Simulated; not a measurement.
**Sc2GeSe: a trial structure relaxed**

Where does this trial cell of Sc2GeSe go when cell and atoms are let free?

Computed with an electronic-structure code (DFT PBE, scalar-relativistic, plane waves, PAW, unless a step's input says otherwise).

## 1. The system as given

It takes space group P6mm (No. 183, hexagonal). Conventional cell: a = 4.626 Å, b = 4.626 Å, c = 4.394 Å, α = 90.00°, β = 90.00°, γ = 120.00°. Sc (site symmetry 3m) is surrounded by 3 Sc at 2.67 Å and 3 Ge at 2.73 Å. Ge (site symmetry 6mm) is surrounded by 2 Se at 2.04 to 2.36 Å. Se (site symmetry 6mm) is surrounded by 2 Ge at 2.04 to 2.36 Å.

Structure file:

```xyz
4
Lattice="4.6256 0.0000 0.0000 -2.3128 4.0059 0.0000 0.0000 0.0000 4.3941" Properties=species:S:1:pos:R:3 pbc="T T T"
Sc    0.0000    2.6706    3.1369
Sc    2.3128    1.3353    3.1369
Ge    0.0000    0.0000    3.6909
Se    0.0000    0.0000    1.3321
```

Recipe of the guess: random cell by space group and Wyckoff sites (P6mm, No. 183). Its size is a rough estimate.

## 2. The guess as it stands, on a coarse mesh

File input.yaml:

```yaml
crystal:
  lattice:
    - [4.62561055, 0.0, 0.0]
    - [-2.31280528, 4.00589625, 0.0]
    - [0.0, 0.0, 4.39406095]
  atoms:
    - { symbol: Sc, position: [0.33333333, 0.66666667, 0.71389695] }
    - { symbol: Sc, position: [0.66666667, 0.33333333, 0.71389695] }
    - { symbol: Ge, position: [0.0, 0.0, 0.83998069] }
    - { symbol: Se, position: [0.0, 0.0, 0.30316664] }
basis:
  ecutwfc: 420
kpoints:
  mp_grid: { grid: [6, 6, 4] }
hamiltonian:
  xc: pbe
scf:
  occupations: { method: gaussian, width: 0.1 }
  lower_state_search: "off"
output:
  forces: true
  stress: true
  eigenvalues: true
```

Launch:

```sh
$ dft run input.yaml --threads 1 --pin off --max-ram 2560MiB --backend cpu --events-out ev --progress --plain --runs-dir out
```

The log of the run, cut to the lines that bear on the results:

```text
[...]
SCF converged after 8 iterations
Free energy (F): -14033.007628 eV
[...]
E sigma→0 (E₀):  -14032.996804 eV
Entropy (-TS):   -0.021648 eV (-5.412 meV/atom)
Fermi energy:    11.737596 eV
[...]
--- Forces (eV/Å), atoms counted from 1 ---
  atom   1  Sc     0.00000000    -0.00000000    -0.96712436
  atom   2  Sc     0.00000000    -0.00000000    -0.96712436
  atom   3  Ge     0.00000000    -0.00000000    -4.27959660
  atom   4  Se    -0.00000000     0.00000000     6.21340639
[...]
--- Stress (GPa, compression-positive) ---
       10.807647      -0.000000      -0.000000
       -0.000000      10.807647       0.000000
       -0.000000       0.000000      51.126519
  P = ⅓ Tr σ = 24.2473 GPa (242.473 kbar)
--- Band table (eV; the first three rows and the last of 21) ---
[...]
```

It took 6.4 s on 1 thread of Arm Neoverse V1, shared host; peak memory 0.34 GiB.

From the probe: pressure 24.2 GPa, largest force 6.21 eV/Å, gap on this mesh none (metal). A guess like this is first relaxed loosely on the coarse mesh.

## 3. Coarse relaxation

Edit input.yaml of step 2 so:

```diff
@@ -23 +23,6 @@
   eigenvalues: true
+relax:
+  adjacent_minimum: "off"
+  f_tol: 0.04
+  max_steps: 70
+  cell: { stress_tol: 0.4 }
```

Launch:

```sh
$ dft run input.yaml --threads 1 --pin off --max-ram 2560MiB --backend cpu --events-out ev --progress --plain --runs-dir out
```

The log of the run:

```text
Warning: RAYON_NUM_THREADS=1 ignored (pool sized by the plan → 1); use --threads N
Engine: dft, aarch64-unknown-linux-gnu
Pseudopotentials: kind: paw
Pseudopotential: Sc, paw, valence charge 11, recommended cutoff 420 eV (normal), Sc.paw
Pseudopotential: Ge, paw, valence charge 14, recommended cutoff 420 eV (normal), Ge.paw
Pseudopotential: Se, paw, valence charge 16, recommended cutoff 420 eV (normal), Se.paw
Functional definition: PBE
  parameter kappa = 0.804
  parameter beta = 0.06672455060314922
  exchange = pbe_x(kappa = kappa, mu = beta*pi^2/3)
  correlation = pbe_c(beta = beta)
Crystal: 4 atoms, lattice volume = 81.421 Å³
Basis set: ecut = 420 eV, 1629 PW (Γ), exchange–correlation on 64×64×60 points (8 copies of the dense FFT grid, shifted against one another)
Bands: 32, of which v1, the nominal top of the filled ones, is band 26 counted from 1 (25 counted from 0)
Symmetry: 12 space group operations
Space group: P6mm (ITA 183), of the structure as read, at distance tolerance 4.3e-5 Å
k-points: 21 of 144 (time reversal used)
Non-local potential: Sc, projectors of the file, l = 0: 3, l = 1: 2, l = 2: 3, l = 3: 1
Non-local potential: Ge, projectors of the file, l = 0: 2, l = 1: 2, l = 2: 3, l = 3: 1
Non-local potential: Se, projectors of the file, l = 0: 2, l = 1: 2, l = 2: 3, l = 3: 1
PAW form: soft (Blöchl's): semilocal exchange-correlation on the pseudo side does not see the compensation charge
PAW one-centre angular grid: Sc, 590 points (default); XC on 64 Gauss nodes
PAW one-centre angular grid: Ge, 590 points (default); XC on 64 Gauss nodes
PAW one-centre angular grid: Se, 590 points (default); XC on 64 Gauss nodes
Initial density: superposition of atomic densities (neutral atoms: chi_scale 0, normalization atom), corrected by the library's trained network
Initial wavefunctions: pseudopotential atomic-orbital guess
Functional: x = pbe(κ = 0.804, μ = 0.2195149727645171), c = pbe(β = 0.06672455060314922)
SCF iter   1: F=—  HF=-14033.007555 eV  |F-HF|=—  |Δ(HF+E_count)|=         —  Δρ=4.53e-3  dr2=1.13e-2  ethr=1.77e-3  ⟨swp⟩=5.1  Hψ=2653  notcnv=0
preconditioner: auto → Kerker (q_TF=auto, 2.532 Å⁻¹)  [metal: Δε(μ)=0.062 eV  Ē_g=6.725 eV  σ=0.100 eV  W_gap=0.33  n_scr=20 (ndim 8)  ℏωp=16.5 eV  f_vac=0.000  D(μ)=4.34/eV (n_scr^D=40)]
SCF iter   2: F=—  HF=-14033.007284 eV  |F-HF|=—  |Δ(HF+E_count)|=   2.71e-4  Δρ=2.70e-3  dr2=5.09e-3  ethr=2.17e-5  ⟨swp⟩=1.0  Hψ=840  notcnv=0
SCF iter   3: F=—  HF=-14033.007704 eV  |F-HF|=—  |Δ(HF+E_count)|=   4.20e-4  Δρ=5.35e-4  dr2=4.31e-4  ethr=9.78e-6  ⟨swp⟩=2.0  Hψ=1130  notcnv=0
SCF iter   4: F=—  HF=-14033.007612 eV  |F-HF|=—  |Δ(HF+E_count)|=   9.24e-5  Δρ=2.63e-4  dr2=9.42e-5  ethr=8.28e-7  ⟨swp⟩=2.0  Hψ=1163  notcnv=0
SCF iter   5: F=—  HF=-14033.007625 eV  |F-HF|=—  |Δ(HF+E_count)|=   1.33e-5  Δρ=1.05e-4  dr2=1.32e-5  ethr=1.81e-7  ⟨swp⟩=2.6  Hψ=1063  notcnv=0
SCF iter   6: F=—  HF=-14033.007628 eV  |F-HF|=—  |Δ(HF+E_count)|=   3.20e-6  Δρ=3.83e-5  dr2=1.44e-6  ethr=2.53e-8  ⟨swp⟩=2.0  Hψ=1170  notcnv=0
SCF iter   7: F=—  HF=-14033.007628 eV  |F-HF|=—  |Δ(HF+E_count)|=   4.51e-7  Δρ=2.18e-5  dr2=4.61e-7  ethr=2.77e-9  ⟨swp⟩=2.0  Hψ=1167  notcnv=0
SCF iter   8: F=-14033.007628 eV  HF=-14033.007628 eV  |F-HF|=1.21e-8  |Δ(HF+E_count)|=   3.83e-9  Δρ=6.65e-6  dr2=5.09e-8  ethr=1.92e-10  ⟨swp⟩=4.4  Hψ=2469  notcnv=0
SCF 1 converged in 8 iterations: F = -14033.007628 eV  dr2 = 5.09e-8
relax step   1: F+E_penalty+E_count = -14033.00762792 eV  Δ(F+E_penalty+E_count) = +0.000e0 eV  max|allowed force component| = 6.214e0 eV/Å  Δτ_max = 0.0000 Å  P = +24.247 GPa  Ω = 81.421 Å³  (8 SCF iters, dr2 threshold 1.00e-7 eV, accepted)
Crystal: 4 atoms, lattice volume = 87.465 Å³
Basis set: ecut = 420 eV, 1677 PW (Γ), exchange–correlation on 64×64×60 points (8 copies of the dense FFT grid, shifted against one another)
Initial density: handed on by an earlier stage of this run
Initial wavefunctions: those handed on with the density
iter 1 solved again at ethr=7.33e-4 eV; its pass at ethr=3.10e-3 eV (dr2=3.81e-1 eV) is discarded
SCF iter   1: F=—  HF=-14034.609337 eV  |F-HF|=—  |Δ(HF+E_count)|=         —  Δρ=1.48e-2  dr2=3.89e-1  ethr=7.33e-4  ⟨swp⟩=1.0  Hψ=3633  notcnv=0
preconditioner: auto → LDOS  [metal: Δε(μ)=0.022 eV  Ē_g=6.608 eV  σ=0.100 eV  W_gap=0.13  n_scr=20 (ndim 8)  ℏωp=15.9 eV  f_vac=0.025  D(μ)=4.27/eV (n_scr^D=28)  β→1.0]
SCF iter   2: F=—  HF=-14034.562994 eV  |F-HF|=—  |Δ(HF+E_count)|=   4.63e-2  Δρ=1.01e-2  dr2=1.26e-1  ethr=7.33e-4  ⟨swp⟩=3.0  Hψ=1377  notcnv=0
SCF iter   3: F=—  HF=-14034.529181 eV  |F-HF|=—  |Δ(HF+E_count)|=   3.38e-2  Δρ=2.19e-3  dr2=1.17e-2  ethr=2.42e-4  ⟨swp⟩=2.4  Hψ=1439  notcnv=0  defer=9
SCF iter   4: F=—  HF=-14034.527247 eV  |F-HF|=—  |Δ(HF+E_count)|=   1.93e-3  Δρ=7.71e-4  dr2=9.29e-4  ethr=2.25e-5  ⟨swp⟩=2.0  Hψ=815  notcnv=0  defer=9
SCF iter   5: F=—  HF=-14034.527232 eV  |F-HF|=—  |Δ(HF+E_count)|=   1.56e-5  Δρ=2.68e-4  dr2=7.36e-5  ethr=1.79e-6  ⟨swp⟩=2.0  Hψ=1009  notcnv=0  defer=9
SCF iter   6: F=—  HF=-14034.527325 eV  |F-HF|=—  |Δ(HF+E_count)|=   9.35e-5  Δρ=9.89e-5  dr2=7.14e-6  ethr=1.41e-7  ⟨swp⟩=2.0  Hψ=1172  notcnv=0  defer=9
SCF iter   7: F=—  HF=-14034.527327 eV  |F-HF|=—  |Δ(HF+E_count)|=   1.49e-6  Δρ=3.50e-5  dr2=6.21e-7  ethr=1.37e-8  ⟨swp⟩=2.0  Hψ=1171  notcnv=0  defer=9
SCF iter   8: F=-14034.527328 eV  HF=-14034.527328 eV  |F-HF|=1.08e-7  |Δ(HF+E_count)|=   7.94e-7  Δρ=1.53e-5  dr2=9.62e-8  ethr=7.69e-10  ⟨swp⟩=6.3  Hψ=2928  notcnv=0
SCF 2 converged in 8 iterations: F = -14034.527328 eV  dr2 = 9.62e-8
relax step   2: F+E_penalty+E_count = -14034.52732770 eV  Δ(F+E_penalty+E_count) = -1.520e0 eV  max|allowed force component| = 8.369e-1 eV/Å  Δτ_max = 0.1102 Å  P = +13.507 GPa  Ω = 87.465 Å³  energy of the carried Pulay correction = -1.186e-3 eV  (8 SCF iters, dr2 threshold 4.00e-7 eV, accepted)
Crystal: 4 atoms, lattice volume = 93.392 Å³
Basis set: ecut = 420 eV, 1799 PW (Γ), exchange–correlation on 64×64×60 points (8 copies of the dense FFT grid, shifted against one another)
iter 1 solved again at ethr=1.23e-3 eV; its pass at ethr=3.10e-3 eV (dr2=6.38e-1 eV) is discarded
SCF iter   1: F=—  HF=-14035.599923 eV  |F-HF|=—  |Δ(HF+E_count)|=         —  Δρ=1.90e-2  dr2=6.43e-1  ethr=1.23e-3  ⟨swp⟩=1.0  Hψ=3994  notcnv=0
preconditioner: auto → LDOS  [metal: Δε(μ)=0.038 eV  Ē_g=6.403 eV  σ=0.100 eV  W_gap=0.21  n_scr=20 (ndim 8)  ℏωp=15.4 eV  f_vac=0.073  D(μ)=3.98/eV (n_scr^D=28)  β→1.0]
SCF iter   2: F=—  HF=-14035.523237 eV  |F-HF|=—  |Δ(HF+E_count)|=   7.67e-2  Δρ=1.49e-2  dr2=2.68e-1  ethr=1.23e-3  ⟨swp⟩=3.5  Hψ=1414  notcnv=0
SCF iter   3: F=—  HF=-14035.441761 eV  |F-HF|=—  |Δ(HF+E_count)|=   8.15e-2  Δρ=2.61e-3  dr2=1.34e-2  ethr=5.16e-4  ⟨swp⟩=3.3  Hψ=1398  notcnv=0  defer=11
SCF iter   4: F=—  HF=-14035.440811 eV  |F-HF|=—  |Δ(HF+E_count)|=   9.49e-4  Δρ=9.22e-4  dr2=1.06e-3  ethr=2.59e-5  ⟨swp⟩=2.0  Hψ=806  notcnv=0  defer=11
SCF iter   5: F=—  HF=-14035.441042 eV  |F-HF|=—  |Δ(HF+E_count)|=   2.31e-4  Δρ=3.23e-4  dr2=9.82e-5  ethr=2.04e-6  ⟨swp⟩=2.0  Hψ=1159  notcnv=0  defer=11
SCF iter   6: F=—  HF=-14035.440935 eV  |F-HF|=—  |Δ(HF+E_count)|=   1.07e-4  Δρ=1.16e-4  dr2=1.01e-5  ethr=1.89e-7  ⟨swp⟩=2.0  Hψ=1136  notcnv=0  defer=11
SCF iter   7: F=—  HF=-14035.440944 eV  |F-HF|=—  |Δ(HF+E_count)|=   8.90e-6  Δρ=4.10e-5  dr2=8.80e-7  ethr=1.95e-8  ⟨swp⟩=2.0  Hψ=1063  notcnv=0  defer=11
SCF iter   8: F=-14035.440946 eV  HF=-14035.440945 eV  |F-HF|=1.90e-7  |Δ(HF+E_count)|=   1.16e-6  Δρ=1.76e-5  dr2=1.46e-7  ethr=7.69e-10  ⟨swp⟩=8.6  Hψ=3374  notcnv=0
SCF 3 converged in 8 iterations: F = -14035.440946 eV  dr2 = 1.46e-7
relax step   3: F+E_penalty+E_count = -14035.44094551 eV  Δ(F+E_penalty+E_count) = -9.136e-1 eV  max|allowed force component| = 5.896e-1 eV/Å  Δτ_max = 0.1151 Å  P = +6.056 GPa  Ω = 93.392 Å³  energy of the carried Pulay correction = -2.270e-3 eV  (8 SCF iters, dr2 threshold 4.00e-7 eV, accepted)
[... from here on, the SCF cycles and remarks between the steps are left out ...]
relax step   4: F+E_penalty+E_count = -14035.90577189 eV  Δ(F+E_penalty+E_count) = -4.648e-1 eV  max|allowed force component| = 1.232e-1 eV/Å  Δτ_max = 0.0812 Å  P = +2.743 GPa  Ω = 96.337 Å³  energy of the carried Pulay correction = -2.781e-3 eV  (7 SCF iters, dr2 threshold 4.00e-7 eV, accepted)
relax step   5: F+E_penalty+E_count = -14036.12270870 eV  Δ(F+E_penalty+E_count) = -2.169e-1 eV  max|allowed force component| = 2.279e-1 eV/Å  Δτ_max = 0.0323 Å  P = +0.848 GPa  Ω = 98.331 Å³  energy of the carried Pulay correction = -3.118e-3 eV  (7 SCF iters, dr2 threshold 4.00e-7 eV, accepted)
relax step   6: F+E_penalty+E_count = -14036.17702470 eV  Δ(F+E_penalty+E_count) = -5.432e-2 eV  max|allowed force component| = 3.413e-1 eV/Å  Δτ_max = 0.0032 Å  P = -0.090 GPa  Ω = 99.190 Å³  energy of the carried Pulay correction = -3.261e-3 eV  (7 SCF iters, dr2 threshold 4.00e-7 eV, accepted)
relax step   7: F+E_penalty+E_count = -14036.18095978 eV  Δ(F+E_penalty+E_count) = -3.935e-3 eV  max|allowed force component| = 2.695e-1 eV/Å  Δτ_max = 0.0236 Å  P = +0.171 GPa  Ω = 98.703 Å³  energy of the carried Pulay correction = -3.180e-3 eV  (6 SCF iters, dr2 threshold 4.00e-7 eV, accepted)
relax step   8: F+E_penalty+E_count = -14036.18789982 eV  Δ(F+E_penalty+E_count) = -6.940e-3 eV  max|allowed force component| = 1.227e-2 eV/Å  Δτ_max = 0.0326 Å  P = +0.108 GPa  Ω = 99.503 Å³  energy of the carried Pulay correction = -3.313e-3 eV  (7 SCF iters, dr2 threshold 4.00e-7 eV, accepted)
relax step   9: F+E_penalty+E_count = -14036.24845073 eV  Δ(F+E_penalty+E_count) = -6.055e-2 eV  max|allowed force component| = 1.651e-2 eV/Å  Δτ_max = 0.0000 Å  P = +0.997 GPa  Ω = 99.503 Å³  stress off target by 2.31e0 GPa  SCF on the basis re-selected at this cell (its energy is not comparable with the rows above)  (8 SCF iters)
relax step  10: F+E_penalty+E_count = -14036.26506645 eV  Δ(F+E_penalty+E_count) = -1.662e-2 eV  max|allowed force component| = 1.074e-1 eV/Å  Δτ_max = 0.0131 Å  P = -0.304 GPa  Ω = 102.870 Å³  energy of the carried Pulay correction = -5.300e-4 eV  (7 SCF iters, dr2 threshold 4.00e-7 eV, accepted)
relax step  11: F+E_penalty+E_count = -14036.26650230 eV  Δ(F+E_penalty+E_count) = -1.436e-3 eV  max|allowed force component| = 5.285e-3 eV/Å  Δτ_max = 0.0098 Å  P = +0.031 GPa  Ω = 102.464 Å³  energy of the carried Pulay correction = -4.683e-4 eV  (6 SCF iters, dr2 threshold 4.00e-7 eV, accepted)
iter 1 solved again at ethr=6.75e-8 eV; its pass at ethr=3.10e-3 eV (dr2=3.51e-5 eV) is discarded
SCF iter   1: F=—  HF=-14036.253726 eV  |F-HF|=—  |Δ(HF+E_count)|=         —  Δρ=6.70e-4  dr2=4.87e-5  ethr=6.75e-8  ⟨swp⟩=3.8  Hψ=4243  notcnv=0
preconditioner: auto → LDOS  [metal: Δε(μ)=0.029 eV  Ē_g=6.009 eV  σ=0.100 eV  W_gap=0.16  n_scr=22 (ndim 8)  ℏωp=14.7 eV  f_vac=0.132  D(μ)=4.83/eV (n_scr^D=40)  β→1.0]
SCF iter   2: F=—  HF=-14036.266918 eV  |F-HF|=—  |Δ(HF+E_count)|=   1.32e-2  Δρ=9.26e-5  dr2=2.28e-5  ethr=6.75e-8  ⟨swp⟩=3.0  Hψ=976  notcnv=0
SCF iter   3: F=—  HF=-14036.266870 eV  |F-HF|=—  |Δ(HF+E_count)|=   4.86e-5  Δρ=5.12e-5  dr2=3.63e-6  ethr=4.39e-8  ⟨swp⟩=2.0  Hψ=829  notcnv=0
SCF iter   4: F=—  HF=-14036.266906 eV  |F-HF|=—  |Δ(HF+E_count)|=   3.62e-5  Δρ=2.98e-5  dr2=2.01e-6  ethr=6.98e-9  ⟨swp⟩=2.0  Hψ=780  notcnv=0
SCF iter   5: F=—  HF=-14036.266920 eV  |F-HF|=—  |Δ(HF+E_count)|=   1.37e-5  Δρ=8.61e-6  dr2=1.51e-7  ethr=3.87e-9  ⟨swp⟩=2.0  Hψ=840  notcnv=0
SCF iter   6: F=—  HF=-14036.266920 eV  |F-HF|=—  |Δ(HF+E_count)|=   3.02e-7  Δρ=2.26e-6  dr2=8.97e-9  ethr=2.91e-10  ⟨swp⟩=2.0  Hψ=1183  notcnv=0
SCF iter   7: F=-14036.266920 eV  HF=-14036.266920 eV  |F-HF|=1.64e-9  |Δ(HF+E_count)|=   2.40e-8  Δρ=9.85e-7  dr2=2.10e-9  ethr=4.92e-12  ⟨swp⟩=5.3  Hψ=2366  notcnv=0
SCF 12 converged in 7 iterations: F = -14036.266920 eV  dr2 = 2.10e-9
relax step  12: F+E_penalty+E_count = -14036.26692000 eV  Δ(F+E_penalty+E_count) = -4.177e-4 eV  max|allowed force component| = 5.427e-3 eV/Å  Δτ_max = 0.0000 Å  P = +0.025 GPa  Ω = 102.464 Å³  stress off target by 2.71e-2 GPa  SCF on the basis re-selected at this cell (its energy is not comparable with the rows above)  (7 SCF iters)
basis re-selected at this cell: Δ(F+E_penalty+E_count) = -4.177e-4 eV, ΔP = -0.006 GPa vs the last step (what re-selecting the basis moved, of the pressure what is left beyond the Pulay correction that the steps carried, after the strain that the cell walked since its last selection, with what the two solves' SCF thresholds leave and, on support functions, any second-order correction that the steps lacked; it is no measure of the basis error at this ecutwfc). This SCF's stress stands 2.71e-2 GPa from its target on what of the cell is left free (relax.cell.stress_tol is 4.00e-1 GPa) and its largest allowed force component is 5.43e-3 eV/Å (relax.f_tol is 4.00e-2 eV/Å): within both
SCF converged after 7 iterations
Free energy (F): -14036.266920 eV
Harris-Foulkes:  -14036.266920 eV  (|F-HF|=1.64e-9)
Internal energy: -14036.242765 eV  (E = F + TS)
E sigma→0 (E₀):  -14036.254842 eV
Entropy (-TS):   -0.024155 eV (-6.039 meV/atom)
Fermi energy:    8.490884 eV
--- Per-component energies (eV) ---
  E_band       = -901.727464
  E_kinetic    = 756.408060
  E_local      = -7456.315809  (includes V_loc(G=0)·N_el)
  E_nonlocal   = -6.174733
  E_hartree    = 3277.927113
  E_xc         = -389.346677
  E_vxc        = -422.356207  (∫ρ·V_xc dr)
  E_paw        = -5844.100305  (= ΣΔE_a)
  E_vpaw       = -329.143292  (= ΣTr[D̂ρ^β])
  E_aug_tail   = -0.000259  (compensation charges beyond the density's cutoff)
  E_ewald      = -4374.640153
  E_smearing   = -0.024155  (= −TS)
  E_closure    = 0.000000  (closes the sum)
  Σ components = -14036.266920   (vs F -14036.266920, Δ=0.00e0)
--- Forces (eV/Å), atoms counted from 1 ---
  atom   1  Sc     0.00000000    -0.00000000    -0.00195493
  atom   2  Sc    -0.00000000     0.00000000    -0.00195493
  atom   3  Ge     0.00000000    -0.00000000    -0.00149217
  atom   4  Se    -0.00000000     0.00000000     0.00543573
  max |Σ_I F_I| component: 3.37e-5 eV/Å
--- Stress (GPa, compression-positive) ---
        0.027095      -0.000000      -0.000000
       -0.000000       0.027095       0.000000
       -0.000000       0.000000       0.020840
  P = ⅓ Tr σ = 0.0250 GPa (0.250 kbar)
--- Band table (eV; the first three rows and the last of 21) ---
  k-point 0: bands = ["-41.3610", "-41.0620", "-40.1248", "-40.1092", "-40.1092", "-40.0660", "-40.0660", "-20.3088", "-20.3088", "-20.0995", "-19.8534", "-19.4978", "-19.4978", "-15.7436", "-15.6951", "-15.6951", "-15.5692", "-15.5692", "-5.4593", "0.5447", "3.1193", "4.7322", "4.7322", "7.9036", "7.9036", "8.5499", "8.5906", "8.5906", "9.4994", "9.4994", "9.6997", "10.9663"]
  k-point 1: bands = ["-41.3610", "-41.0619", "-40.1248", "-40.1092", "-40.1092", "-40.0660", "-40.0660", "-20.3088", "-20.3088", "-20.0997", "-19.8534", "-19.4978", "-19.4978", "-15.7431", "-15.6952", "-15.6952", "-15.5692", "-15.5692", "-5.4035", "-0.1568", "4.5065", "4.8244", "4.8244", "7.5861", "7.5861", "8.5360", "8.5360", "8.7628", "9.3161", "9.5193", "9.5193", "11.0581"]
  k-point 2: bands = ["-41.3610", "-41.0620", "-40.1248", "-40.1092", "-40.1092", "-40.0660", "-40.0660", "-20.3088", "-20.3088", "-20.0999", "-19.8535", "-19.4978", "-19.4978", "-15.7426", "-15.6952", "-15.6952", "-15.5692", "-15.5692", "-5.3440", "-0.6287", "4.9308", "4.9308", "6.5178", "7.2894", "7.2894", "7.6725", "8.4852", "8.4852", "9.2988", "9.5363", "9.5363", "11.1571"]
  k-point 20: bands = ["-41.2133", "-41.2133", "-40.1248", "-40.1091", "-40.1091", "-40.0659", "-40.0659", "-20.4383", "-19.9762", "-19.9762", "-19.9073", "-19.9073", "-19.3641", "-15.7429", "-15.6955", "-15.6955", "-15.5701", "-15.5701", "-5.1679", "-0.1296", "4.1953", "4.1953", "6.1595", "6.1595", "6.4068", "7.8114", "8.8253", "8.8253", "9.5511", "10.1333", "10.1333", "10.1901"]
--- Relaxed structure (10 steps of the walk, 10 accepted, 2 SCFs on fresh bases) ---
  F+E_penalty+E_count = -14036.26692000 eV   max|allowed force component| = 5.427e-3 eV/Å   (the final SCF, on the basis selected at the relaxed cell)
  cell:  # Å, volume = 102.4643 Å³
    - [4.601584480866968, 2.8717571095251427e-9, -4.600220873578535e-17]
    - [-2.3007922429204988, 3.9850890566551436, 4.2724684614997626e-17]
    - [-4.369942232569556e-17, 2.163476243556277e-17, 5.587624893632568]
  atoms:
    - { symbol: Sc, position: [0.3333333333333333, 0.6666666666666667, 0.6551205269936906] }
    - { symbol: Sc, position: [0.6666666666666666, 0.33333333333333337, 0.6551205269936906] }
    - { symbol: Ge, position: [-9.66031723499803e-19, 7.840843248379298e-19, 0.8786118199956371] }
    - { symbol: Se, position: [-1.9735607359675515e-18, 1.6018501251507635e-18, 0.38208835601698227] }
```

Run time: 96 s. Hardware: 1 thread of Arm Neoverse V1, shared host; peak memory 0.38 GiB.

The steps of the relaxation:

| step | energy from step 1 (eV/cell) | largest force component (eV/Å) | pressure (GPa) | volume (Å³) |
| --- | --- | --- | --- | --- |
| 1 | 0.0000 | 6.2135 | 24.25 | 81.42 |
| 2 | -1.5197 | 0.8369 | 13.51 | 87.46 |
| 3 | -2.4333 | 0.5896 | 6.06 | 93.39 |
| 4 | -2.8981 | 0.1232 | 2.74 | 96.34 |
| 5 | -3.1151 | 0.2279 | 0.85 | 98.33 |
| 6 | -3.1694 | 0.3413 | -0.09 | 99.19 |
| 7 | -3.1733 | 0.2695 | 0.17 | 98.70 |
| 8 | -3.1803 | 0.0123 | 0.11 | 99.50 |
| 9 | -3.2408 | 0.0165 | 1.00 | 99.50 |
| 10 | -3.2574 | 0.1074 | -0.30 | 102.87 |
| 11 | -3.2589 | 0.0053 | 0.03 | 102.46 |
| 12 | -3.2593 | 0.0054 | 0.03 | 102.46 |

Step 1 is the start. Steps 9, 12 each repeat the geometry before them on a plane-wave basis chosen anew, so the energy can jump there without any move.

|  | before | after | change |
| --- | --- | --- | --- |
| a (Å) | 4.626 | 4.602 | -0.5 % |
| b (Å) | 4.626 | 4.602 | -0.5 % |
| c (Å) | 4.394 | 5.588 | +27.2 % |
| volume (Å³/atom) | 20.36 | 25.62 | +25.8 % |
| shortest distance (Å) | 2.035 | 2.657 | +30.5 % |
| space group (0.01 Å) | P6mm | P6mm | same |

Forces and stress were held to the start's 12 operations: a distortion of lower symmetry was not tested.

(Part 1 of 2 ends here.)
